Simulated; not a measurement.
# W2S: a trial structure relaxed, part 2 of 3

Where does W2S go from the start given, fluorite type (Fm-3m, No. 225)?

DFT PBE, scalar-relativistic, plane waves, PAW. The steps go on from the part before.

### Step 4. Full relaxation

Contents of input.yaml:

```yaml
crystal:
  lattice:
    - [0.0, 2.8619656763, 2.8619656763]
    - [2.8619656763, 0.0, 2.8619656763]
    - [2.8619656763, 2.8619656763, 0.0]
  atoms:
    - { symbol: W, position: [0.25, 0.25, 0.25] }
    - { symbol: W, position: [0.75, 0.75, 0.75] }
    - { symbol: S, position: [0.0, 0.0, 0.0] }
basis:
  ecutwfc: 420
kpoints:
  mp_grid: { grid: [14, 14, 14] }
hamiltonian:
  xc: pbe
scf:
  occupations: { method: gaussian, width: 0.1 }
output:
  forces: true
  stress: true
  eigenvalues: true
relax:
  adjacent_minimum: "off"
  f_tol: 0.01
  max_steps: 80
  cell: { stress_tol: 0.05 }
```

On the command line:

```sh
> dft run input.yaml --threads 1 --pin off --max-ram 2560MiB --backend cpu --events-out ev --progress --plain --runs-dir out
```

The program printed:

```text
Warning: RAYON_NUM_THREADS=1 ignored (pool sized by the plan → 1); use --threads N
Engine: dft, aarch64-unknown-linux-gnu
Pseudopotentials: kind: paw
Pseudopotential: W, paw, valence charge 14, recommended cutoff 420 eV (normal), W.paw
Pseudopotential: S, paw, valence charge 6, recommended cutoff 420 eV (normal), S.paw
Functional definition: PBE
  parameter kappa = 0.804
  parameter beta = 0.06672455060314922
  exchange = pbe_x(kappa = kappa, mu = beta*pi^2/3)
  correlation = pbe_c(beta = beta)
Crystal: 3 atoms, lattice volume = 46.884 Å³
Basis set: ecut = 420 eV, 941 PW (Γ), exchange–correlation on 60×60×60 points (8 copies of the dense FFT grid, shifted against one another)
Bands: 21, of which v1, the nominal top of the filled ones, is band 17 counted from 1 (16 counted from 0)
Symmetry: 48 space group operations
Space group: Fm-3m (ITA 225), of the structure as read, at distance tolerance 3.6e-5 Å
k-points: 104 of 2744
Non-local potential: W, projectors of the file, l = 0: 3, l = 1: 2, l = 2: 2, l = 3: 1
Non-local potential: S, projectors of the file, l = 0: 2, l = 1: 2, l = 2: 2
PAW form: soft (Blöchl's): semilocal exchange-correlation on the pseudo side does not see the compensation charge
PAW one-centre angular grid: W, 590 points (default); XC on 64 Gauss nodes
PAW one-centre angular grid: S, 110 points (default); XC on 64 Gauss nodes
Initial density: superposition of atomic densities (neutral atoms: chi_scale 0, normalization atom), corrected by the library's trained network
Initial wavefunctions: pseudopotential atomic-orbital guess
Functional: x = pbe(κ = 0.804, μ = 0.2195149727645171), c = pbe(β = 0.06672455060314922)
SCF iter   1: F=—  HF=-21669.170607 eV  |F-HF|=—  |Δ(HF+E_count)|=         —  Δρ=6.21e-3  dr2=1.32e-2  ethr=1.77e-3  ⟨swp⟩=5.1  Hψ=10564  notcnv=0
preconditioner: auto → Kerker (q_TF=auto, 2.586 Å⁻¹)  [metal: Δε(μ)=0.005 eV  Ē_g=6.964 eV  σ=0.100 eV  W_gap=0.03  n_scr=14 (ndim 8)  ℏωp=23.0 eV  f_vac=0.000  D(μ)=2.17/eV (n_scr^D=14)]
SCF iter   2: F=—  HF=-21669.167983 eV  |F-HF|=—  |Δ(HF+E_count)|=   2.62e-3  Δρ=3.84e-3  dr2=5.87e-3  ethr=3.88e-5  ⟨swp⟩=1.3  Hψ=3095  notcnv=0
SCF iter   3: F=—  HF=-21669.167383 eV  |F-HF|=—  |Δ(HF+E_count)|=   6.00e-4  Δρ=6.00e-4  dr2=1.45e-4  ethr=1.73e-5  ⟨swp⟩=2.0  Hψ=3028  notcnv=0
SCF iter   4: F=—  HF=-21669.167378 eV  |F-HF|=—  |Δ(HF+E_count)|=   4.84e-6  Δρ=1.71e-4  dr2=2.87e-5  ethr=4.27e-7  ⟨swp⟩=2.0  Hψ=2720  notcnv=0
SCF iter   5: F=—  HF=-21669.167384 eV  |F-HF|=—  |Δ(HF+E_count)|=   6.13e-6  Δρ=4.66e-5  dr2=1.07e-6  ethr=8.43e-8  ⟨swp⟩=2.0  Hψ=2975  notcnv=0
SCF iter   6: F=-21669.167384 eV  HF=-21669.167384 eV  |F-HF|=1.77e-8  |Δ(HF+E_count)|=   2.55e-7  Δρ=1.19e-5  dr2=5.12e-8  ethr=2.94e-10  ⟨swp⟩=4.5  Hψ=9735  notcnv=0
SCF 1 converged in 6 iterations: F = -21669.167384 eV  dr2 = 5.12e-8
relax step   1: F+E_penalty+E_count = -21669.16738409 eV  Δ(F+E_penalty+E_count) = +0.000e0 eV  max|allowed force component| = 9.252e-18 eV/Å  Δτ_max = 0.0000 Å  P = +0.385 GPa  Ω = 46.884 Å³  (6 SCF iters, dr2 threshold 1.00e-7 eV, accepted)
Crystal: 3 atoms, lattice volume = 47.002 Å³
Initial density: handed on by an earlier stage of this run
Initial wavefunctions: those handed on with the density
iter 1 solved again at ethr=5.85e-8 eV; its pass at ethr=3.10e-3 eV (dr2=1.99e-5 eV) is discarded
SCF iter   1: F=—  HF=-21669.167417 eV  |F-HF|=—  |Δ(HF+E_count)|=         —  Δρ=1.41e-4  dr2=1.32e-5  ethr=5.85e-8  ⟨swp⟩=2.0  Hψ=12568  notcnv=0
preconditioner: auto → Kerker (q_TF=auto, 2.585 Å⁻¹)  [metal: Δε(μ)=0.009 eV  Ē_g=6.937 eV  σ=0.100 eV  W_gap=0.05  n_scr=14 (ndim 8)  ℏωp=23.0 eV  f_vac=0.000  D(μ)=2.13/eV (n_scr^D=14)]
SCF iter   2: F=—  HF=-21669.167428 eV  |F-HF|=—  |Δ(HF+E_count)|=   1.02e-5  Δρ=9.13e-5  dr2=6.06e-6  ethr=3.87e-8  ⟨swp⟩=1.2  Hψ=2204  notcnv=0
iter 3 did not close the SCF: its close was put off for the readings that it lacked (scf_convergence_deferred on its scf_iter line)
SCF iter   3: F=-21669.167425 eV  HF=-21669.167425 eV  |F-HF|=7.02e-8  |Δ(HF+E_count)|=   2.13e-6  Δρ=1.67e-5  dr2=2.23e-7  ethr=1.78e-8  ⟨swp⟩=2.1  Hψ=2863  notcnv=0
iter 4 did not close the SCF: its close was put off for the readings that it lacked (scf_convergence_deferred on its scf_iter line)
SCF iter   4: F=-21669.167425 eV  HF=-21669.167425 eV  |F-HF|=3.83e-9  |Δ(HF+E_count)|=   5.12e-8  Δρ=4.87e-6  dr2=8.22e-9  ethr=6.57e-10  ⟨swp⟩=2.0  Hψ=3012  notcnv=0
iter 5 did not close the SCF: its close was put off for the readings that it lacked (scf_convergence_deferred on its scf_iter line)
SCF iter   5: F=-21669.167425 eV  HF=-21669.167425 eV  |F-HF|=1.27e-10  |Δ(HF+E_count)|=   3.98e-9  Δρ=1.11e-6  dr2=7.30e-10  ethr=2.42e-11  ⟨swp⟩=2.0  Hψ=2398  notcnv=0
SCF iter   6: F=-21669.167425 eV  HF=-21669.167425 eV  |F-HF|=2.55e-11  |Δ(HF+E_count)|=  2.00e-10  Δρ=1.43e-7  dr2=6.06e-12  ethr=2.15e-12  ⟨swp⟩=1.0  Hψ=5626  notcnv=0
SCF 2 converged in 6 iterations: F = -21669.167425 eV  dr2 = 6.06e-12
relax step   2: F+E_penalty+E_count = -21669.16742537 eV  Δ(F+E_penalty+E_count) = -4.128e-5 eV  max|allowed force component| = 1.627e-16 eV/Å  Δτ_max = 0.0000 Å  P = -0.173 GPa  Ω = 47.002 Å³  energy of the carried Pulay correction = -3.678e-5 eV  (6 SCF iters, dr2 threshold 3.00e-7 eV, accepted)
Crystal: 3 atoms, lattice volume = 46.966 Å³
iter 1 solved again at ethr=5.40e-9 eV; its pass at ethr=3.10e-3 eV (dr2=1.83e-6 eV) is discarded
SCF iter   1: F=—  HF=-21669.167445 eV  |F-HF|=—  |Δ(HF+E_count)|=         —  Δρ=4.19e-5  dr2=1.20e-6  ethr=5.40e-9  ⟨swp⟩=2.0  Hψ=12585  notcnv=0
preconditioner: auto → Kerker (q_TF=auto, 2.585 Å⁻¹)  [metal: Δε(μ)=0.008 eV  Ē_g=6.942 eV  σ=0.100 eV  W_gap=0.04  n_scr=14 (ndim 8)  ℏωp=23.0 eV  f_vac=0.000  D(μ)=2.14/eV (n_scr^D=14)]
SCF iter   2: F=—  HF=-21669.167457 eV  |F-HF|=—  |Δ(HF+E_count)|=   1.20e-5  Δρ=2.73e-5  dr2=5.58e-7  ethr=3.54e-9  ⟨swp⟩=1.2  Hψ=2202  notcnv=0
iter 3 did not close the SCF: its close was put off for the readings that it lacked (scf_convergence_deferred on its scf_iter line)
SCF iter   3: F=-21669.167457 eV  HF=-21669.167457 eV  |F-HF|=7.66e-9  |Δ(HF+E_count)|=   1.98e-7  Δρ=5.33e-6  dr2=2.32e-8  ethr=1.64e-9  ⟨swp⟩=2.1  Hψ=2822  notcnv=0
iter 4 did not close the SCF: its close was put off for the readings that it lacked (scf_convergence_deferred on its scf_iter line)
SCF iter   4: F=-21669.167457 eV  HF=-21669.167457 eV  |F-HF|=1.86e-10  |Δ(HF+E_count)|=   4.87e-9  Δρ=1.51e-6  dr2=8.83e-10  ethr=6.81e-11  ⟨swp⟩=2.0  Hψ=3004  notcnv=0
iter 5 did not close the SCF: its close was put off for the readings that it lacked (scf_convergence_deferred on its scf_iter line)
SCF iter   5: F=-21669.167457 eV  HF=-21669.167457 eV  |F-HF|=5.46e-11  |Δ(HF+E_count)|=  2.36e-10  Δρ=4.73e-7  dr2=9.69e-11  ethr=2.60e-12  ⟨swp⟩=2.0  Hψ=2776  notcnv=0
SCF iter   6: F=-21669.167457 eV  HF=-21669.167457 eV  |F-HF|=1.09e-11  |Δ(HF+E_count)|=  6.18e-11  Δρ=7.65e-8  dr2=2.21e-12  ethr=1.00e-12  ⟨swp⟩=1.0  Hψ=4841  notcnv=0
SCF 3 converged in 6 iterations: F = -21669.167457 eV  dr2 = 2.21e-12
relax step   3: F+E_penalty+E_count = -21669.16745659 eV  Δ(F+E_penalty+E_count) = -3.122e-5 eV  max|allowed force component| = 1.419e-16 eV/Å  Δτ_max = 0.0000 Å  P = -0.001 GPa  Ω = 46.966 Å³  energy of the carried Pulay correction = -2.539e-5 eV  (6 SCF iters, dr2 threshold 7.44e-8 eV, accepted)
Initial wavefunctions: pseudopotential atomic-orbital guess (no wavefunctions were taken with the density)
iter 1 solved again at ethr=5.96e-8 eV; its pass at ethr=3.10e-3 eV (dr2=2.03e-5 eV) is discarded
SCF iter   1: F=—  HF=-21669.167470 eV  |F-HF|=—  |Δ(HF+E_count)|=         —  Δρ=3.65e-6  dr2=1.05e-9  ethr=5.96e-8  ⟨swp⟩=3.5  Hψ=16522  notcnv=0
eigensolver tolerance schedule: the retry pair's looser diagonalisation over-reported the residual by 19234.21 of it (diagonalisation noise at 0.59 of the residual, at the tolerance the schedule requests for it); recorded, not acted on — ethr = c·dr2/N_el stays at c = 1.0e-1
preconditioner: auto → Kerker (q_TF=auto, 2.585 Å⁻¹)  [metal: Δε(μ)=0.008 eV  Ē_g=6.942 eV  σ=0.100 eV  W_gap=0.05  n_scr=14 (ndim 8)  ℏωp=23.0 eV  f_vac=0.000  D(μ)=2.14/eV (n_scr^D=14)]
SCF iter   2: F=—  HF=-21669.167482 eV  |F-HF|=—  |Δ(HF+E_count)|=   1.20e-5  Δρ=2.02e-6  dr2=3.02e-10  ethr=3.10e-12  ⟨swp⟩=4.0  Hψ=5463  notcnv=0
iter 3 did not close the SCF: its close was put off for the readings that it lacked (scf_convergence_deferred on its scf_iter line)
SCF iter   3: F=-21669.167482 eV  HF=-21669.167482 eV  |F-HF|=1.46e-11  |Δ(HF+E_count)|=  9.09e-11  Δρ=5.72e-7  dr2=2.15e-11  ethr=1.00e-12  ⟨swp⟩=2.0  Hψ=3953  notcnv=0
iter 4 did not close the SCF: its close was put off for the readings that it lacked (scf_convergence_deferred on its scf_iter line)
SCF iter   4: F=-21669.167482 eV  HF=-21669.167482 eV  |F-HF|=0.00e0  |Δ(HF+E_count)|=    0.00e0  Δρ=5.69e-8  dr2=1.45e-12  ethr=1.00e-12  ⟨swp⟩=1.0  Hψ=2184  notcnv=0
iter 5 did not close the SCF: its close was put off for the readings that it lacked (scf_convergence_deferred on its scf_iter line)
SCF iter   5: F=-21669.167482 eV  HF=-21669.167482 eV  |F-HF|=3.64e-12  |Δ(HF+E_count)|=  1.09e-11  Δρ=9.50e-9  dr2=3.21e-14  ethr=1.00e-12  ⟨swp⟩=1.0  Hψ=2184  notcnv=0
iter 6 did not close the SCF: its close was put off for the readings that it lacked (scf_convergence_deferred on its scf_iter line)
SCF iter   6: F=-21669.167482 eV  HF=-21669.167482 eV  |F-HF|=3.64e-12  |Δ(HF+E_count)|=  7.28e-12  Δρ=3.54e-9  dr2=9.26e-15  ethr=1.00e-12  ⟨swp⟩=1.0  Hψ=2184  notcnv=0
SCF iter   7: F=-21669.167482 eV  HF=-21669.167482 eV  |F-HF|=0.00e0  |Δ(HF+E_count)|=  3.64e-12  Δρ=1.24e-9  dr2=9.18e-16  ethr=1.00e-12  ⟨swp⟩=3.0  Hψ=6302  notcnv=0
SCF 4 converged in 7 iterations: F = -21669.167482 eV  dr2 = 9.18e-16
relax step   4: F+E_penalty+E_count = -21669.16748184 eV  Δ(F+E_penalty+E_count) = -2.526e-5 eV  max|allowed force component| = 1.311e-16 eV/Å  Δτ_max = 0.0000 Å  P = -0.001 GPa  Ω = 46.966 Å³  stress off target by 5.13e-4 GPa  SCF on the basis re-selected at this cell (its energy is not comparable with the rows above)  (7 SCF iters)
basis re-selected at this cell: Δ(F+E_penalty+E_count) = -2.526e-5 eV, ΔP = +0.000 GPa vs the last step (what re-selecting the basis moved, of the pressure what is left beyond the Pulay correction that the steps carried, after the strain that the cell walked since its last selection, with what the two solves' SCF thresholds leave and, on support functions, any second-order correction that the steps lacked; it is no measure of the basis error at this ecutwfc). This SCF's stress stands 5.13e-4 GPa from its target on what of the cell is left free (relax.cell.stress_tol is 5.00e-2 GPa) and its largest allowed force component is 1.31e-16 eV/Å (relax.f_tol is 1.00e-2 eV/Å): within both
SCF converged after 7 iterations
Free energy (F): -21669.167482 eV
Harris-Foulkes:  -21669.167482 eV  (|F-HF|=0.00e0)
Internal energy: -21669.156802 eV  (E = F + TS)
E sigma→0 (E₀):  -21669.162142 eV
Entropy (-TS):   -0.010680 eV (-3.560 meV/atom)
Fermi energy:    19.054618 eV
--- Per-component energies (eV) ---
  E_band       = -206.116621
  E_kinetic    = 1017.367792
  E_local      = -1602.463136  (includes V_loc(G=0)·N_el)
  E_nonlocal   = 32.112454
  E_hartree    = 585.536465
  E_xc         = -632.231461
  E_vxc        = -567.136950  (∫ρ·V_xc dr)
  E_paw        = -17726.874365  (= ΣΔE_a)
  E_vpaw       = -257.069600  (= ΣTr[D̂ρ^β])
  E_aug_tail   = -0.000112  (compensation charges beyond the density's cutoff)
  E_ewald      = -3342.604439
  E_smearing   = -0.010680  (= −TS)
  E_closure    = -0.000000  (closes the sum)
  Σ components = -21669.167482   (vs F -21669.167482, Δ=0.00e0)
--- Forces (eV/Å), atoms counted from 1 ---
  atom   1  W     -0.00000000    -0.00000000    -0.00000000
  atom   2  W      0.00000000     0.00000000     0.00000000
  atom   3  S     -0.00000000     0.00000000    -0.00000000
  max |Σ_I F_I| component: 1.85e-17 eV/Å
--- Stress (GPa, compression-positive) ---
       -0.000513       0.000000      -0.000000
        0.000000      -0.000513       0.000000
        0.000000       0.000000      -0.000513
  P = ⅓ Tr σ = -0.0005 GPa (-0.005 kbar)
--- Band table (eV; the first three rows and the last of 104) ---
  k-point 0: bands = ["-55.0526", "-54.9479", "-19.5598", "-19.5598", "-19.5598", "-19.0916", "-19.0916", "-19.0916", "2.3679", "11.1199", "11.1199", "11.1199", "14.6285", "14.6285", "16.6128", "21.0846", "21.0846", "21.0846", "22.2611", "22.2611", "22.2611"]
  k-point 1: bands = ["-55.0513", "-54.9492", "-19.5557", "-19.5545", "-19.5545", "-19.0998", "-19.0980", "-19.0980", "2.4100", "11.0688", "11.1577", "11.1577", "14.6892", "14.6892", "16.8284", "20.5590", "20.8505", "20.8505", "22.4318", "22.4318", "22.7076"]
  k-point 2: bands = ["-55.0473", "-54.9530", "-19.5434", "-19.5387", "-19.5387", "-19.1238", "-19.1169", "-19.1169", "2.5287", "10.9530", "11.2666", "11.2666", "14.8700", "14.8700", "17.4184", "19.7184", "20.3413", "20.3413", "22.3692", "22.3692", "22.7671"]
  k-point 103: bands = ["-55.0034", "-54.9957", "-19.7101", "-19.6775", "-19.4120", "-19.2758", "-19.0104", "-18.9965", "3.4691", "10.8732", "11.4850", "12.8173", "15.1517", "16.0844", "16.2466", "18.3102", "18.6670", "18.8875", "19.3843", "20.7535", "22.6121"]
--- Relaxed structure (3 steps of the walk, 3 accepted, 1 SCFs on fresh bases) ---
  F+E_penalty+E_count = -21669.16748184 eV   max|allowed force component| = 1.311e-16 eV/Å   (the final SCF, on the basis selected at the relaxed cell)
  cell:  # Å, volume = 46.9655 Å³
    - [3.1846075205597433e-35, 2.8636270883299537, 2.8636270883299537]
    - [2.8636270883299537, -1.974456662747041e-34, 2.8636270883299537]
    - [2.8636270883299537, 2.8636270883299537, 7.643058049343385e-35]
  atoms:
    - { symbol: W, position: [0.24999999999999997, 0.24999999999999997, 0.24999999999999997] }
    - { symbol: W, position: [0.7499999999999999, 0.7499999999999999, 0.7499999999999999] }
    - { symbol: S, position: [-3.774332274704741e-35, 4.427118704108115e-35, 2.1270322917807918e-35] }
```

It took 25 s on 1 thread of Arm Neoverse V1, shared host; peak memory 0.38 GiB.

Relaxation path:

| step | energy from step 1 (eV/cell) | largest force component (eV/Å) | pressure (GPa) | volume (Å³) |
| --- | --- | --- | --- | --- |
| 1 | 0.0000 | 0.0000 | 0.39 | 46.88 |
| 2 | 0.0000 | 0.0000 | -0.17 | 47.00 |
| 3 | -0.0001 | 0.0000 | 0.00 | 46.97 |
| 4 | -0.0001 | 0.0000 | 0.00 | 46.97 |

Step 1 is the start. Step 4 repeats the geometry before it on a plane-wave basis chosen anew for that cell, so its energy need not be comparable with the rows above.

Lengths and angles in the start's conventional setting:

|  | before | after | change |
| --- | --- | --- | --- |
| a (Å) | 5.724 | 5.727 | +0.1 % |
| b (Å) | 5.724 | 5.727 | +0.1 % |
| c (Å) | 5.724 | 5.727 | +0.1 % |
| volume (Å³/atom) | 15.63 | 15.66 | +0.2 % |
| shortest distance (Å) | 2.479 | 2.480 | +0.1 % |
| space group (0.01 Å) | Fm-3m | Fm-3m | same |

Forces and stress were held to the start's 48 operations: a distortion of lower symmetry was not tested.

### Step 5. Stability test: the unmoved cell on a coarse mesh

Contents of input.yaml:

```yaml
crystal:
  lattice:
    - [-2.8636270883, 0.0, -2.8636270883]
    - [-2.8636270883, -2.8636270883, 0.0]
    - [-5.7272541767, 2.8636270883, 2.8636270883]
  atoms:
    - { symbol: W, position: [0.625, 0.625, 0.125] }
    - { symbol: W, position: [0.125, 0.125, 0.625] }
    - { symbol: W, position: [0.875, 0.875, 0.375] }
    - { symbol: W, position: [0.375, 0.375, 0.875] }
    - { symbol: S, position: [0.5, 0.5, 0.5] }
    - { symbol: S, position: [1.0, 1.0, 1.0] }
basis:
  ecutwfc: 420
kpoints:
  mp_grid: { grid: [8, 8, 8] }
hamiltonian:
  xc: pbe
scf:
  occupations: { method: gaussian, width: 0.1 }
output:
  forces: true
  stress: true
  eigenvalues: true
```

On the command line:

```sh
> dft run input.yaml --threads 1 --pin off --max-ram 2560MiB --backend cpu --events-out ev --progress --plain --runs-dir out
```

The program printed (excerpt; [...] marks lines left out):

```text
Warning: RAYON_NUM_THREADS=1 ignored (pool sized by the plan → 1); use --threads N
[...]
Pseudopotentials: kind: paw
Pseudopotential: W, paw, valence charge 14, recommended cutoff 420 eV (normal), W.paw
Pseudopotential: S, paw, valence charge 6, recommended cutoff 420 eV (normal), S.paw
Functional definition: PBE
[...]
Crystal: 6 atoms, lattice volume = 93.931 Å³
[...]
  atom   3  W      0.00387645    -0.00387645    -0.00387645
  atom   4  W      0.00387645    -0.00387645    -0.00387645
  atom   5  S      0.00000000    -0.00000000     0.00000000
  atom   6  S      0.00000000     0.00000000    -0.00000000
[...]
--- Stress (GPa, compression-positive) ---
        0.033960       0.103132       0.103132
        0.103132       0.033960      -0.103132
        0.103132      -0.103132       0.033960
  P = ⅓ Tr σ = 0.0340 GPa (0.340 kbar)
--- Band table (eV; the first three rows and the last of 65) ---
[...]
```

Wall time 13 s (1 thread of Arm Neoverse V1, shared host); peak memory 0.45 GiB.

The cell is 2 times the relaxed one, so that distortions of longer period can show.

[end of part 2 of 3]
